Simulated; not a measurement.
# CrSiTe3: the cost of one run

Computed with an electronic-structure code (DFT r²SCAN, scalar-relativistic, plane waves, PAW (the target; the first runs use scalar-relativistic PBE), unless a step's input says otherwise).

The runs add the D3(BJ) dispersion term to the functional named.

## 1. Starting point

The structure is trigonal, space group R-3 (No. 148). The conventional cell has a = 6.831 Å, b = 6.831 Å, c = 21.773 Å, α = 90.00°, β = 90.00°, γ = 120.00°. Cr (site symmetry 3) has 6 Te at 2.79 to 2.80 Å as nearest neighbours. Si (site symmetry 3) is surrounded by 1 Si at 2.27 Å and 3 Te at 2.53 Å. Te (site symmetry 1) is surrounded by 1 Si at 2.53 Å and 2 Cr at 2.79 to 2.80 Å.

Coordinates:

```
Cr Si Te
1.0
     3.41526    1.97180    7.25768
    -3.41526    1.97180    7.25768
     0.00000   -3.94360    7.25768
Cr Si Te
2 2 6
Direct
  0.66619 0.66619 0.66619
  0.33381 0.33381 0.33381
  0.05220 0.05220 0.05220
  0.94780 0.94780 0.94780
  0.72118 0.07765 0.43975
  0.43975 0.72118 0.07765
  0.07765 0.43975 0.72118
  0.92235 0.56025 0.27882
  0.56025 0.27882 0.92235
  0.27882 0.92235 0.56025
```

The moments start at Cr 4.00 μB.

## 2. Full relaxation (PBE, 4×4×4 mesh)

input.yaml

```yaml
crystal:
  lattice:
    - [3.4152614328, 1.9718021076, 7.2576780084]
    - [-3.4152614328, 1.9718021076, 7.2576780084]
    - [0.0, -3.9436042152, 7.2576780084]
  atoms:
    - { symbol: Cr, position: [0.6661873, 0.6661873, 0.6661873], spin: 4.0 }
    - { symbol: Cr, position: [0.3338127, 0.3338127, 0.3338127], spin: 4.0 }
    - { symbol: Si, position: [0.05220242, 0.05220242, 0.05220242] }
    - { symbol: Si, position: [0.94779758, 0.94779758, 0.94779758] }
    - { symbol: Te, position: [0.72118351, 0.07765044, 0.43974779] }
    - { symbol: Te, position: [0.43974779, 0.72118351, 0.07765044] }
    - { symbol: Te, position: [0.07765044, 0.43974779, 0.72118351] }
    - { symbol: Te, position: [0.92234956, 0.56025221, 0.27881649] }
    - { symbol: Te, position: [0.56025221, 0.27881649, 0.92234956] }
    - { symbol: Te, position: [0.27881649, 0.92234956, 0.56025221] }
basis:
  ecutwfc: 420
  ecutrho_ratio: 4
kpoints:
  mp_grid: { grid: [4, 4, 4] }
hamiltonian:
  xc: pbe
  dispersion: d3bj
scf:
  occupations: { method: gaussian, width: 0.05 }
output:
  forces: true
  stress: true
  eigenvalues: true
  populations: true
magnetization:
  spin_polarized: true
relax:
  f_tol: 0.03
  max_steps: 60
  cell: { stress_tol: 0.3 }
```

Run with:

```console
$ dft run input.yaml --threads 8 --pin off --max-ram 22528MiB --backend cpu --events-out ev --progress --plain --runs-dir out
```

Q: Estimate wall time and peak memory on 8 threads of Intel Xeon 6975P-C (Granite Rapids), shared host.

About 28 s, with a peak of 1.8 GiB.
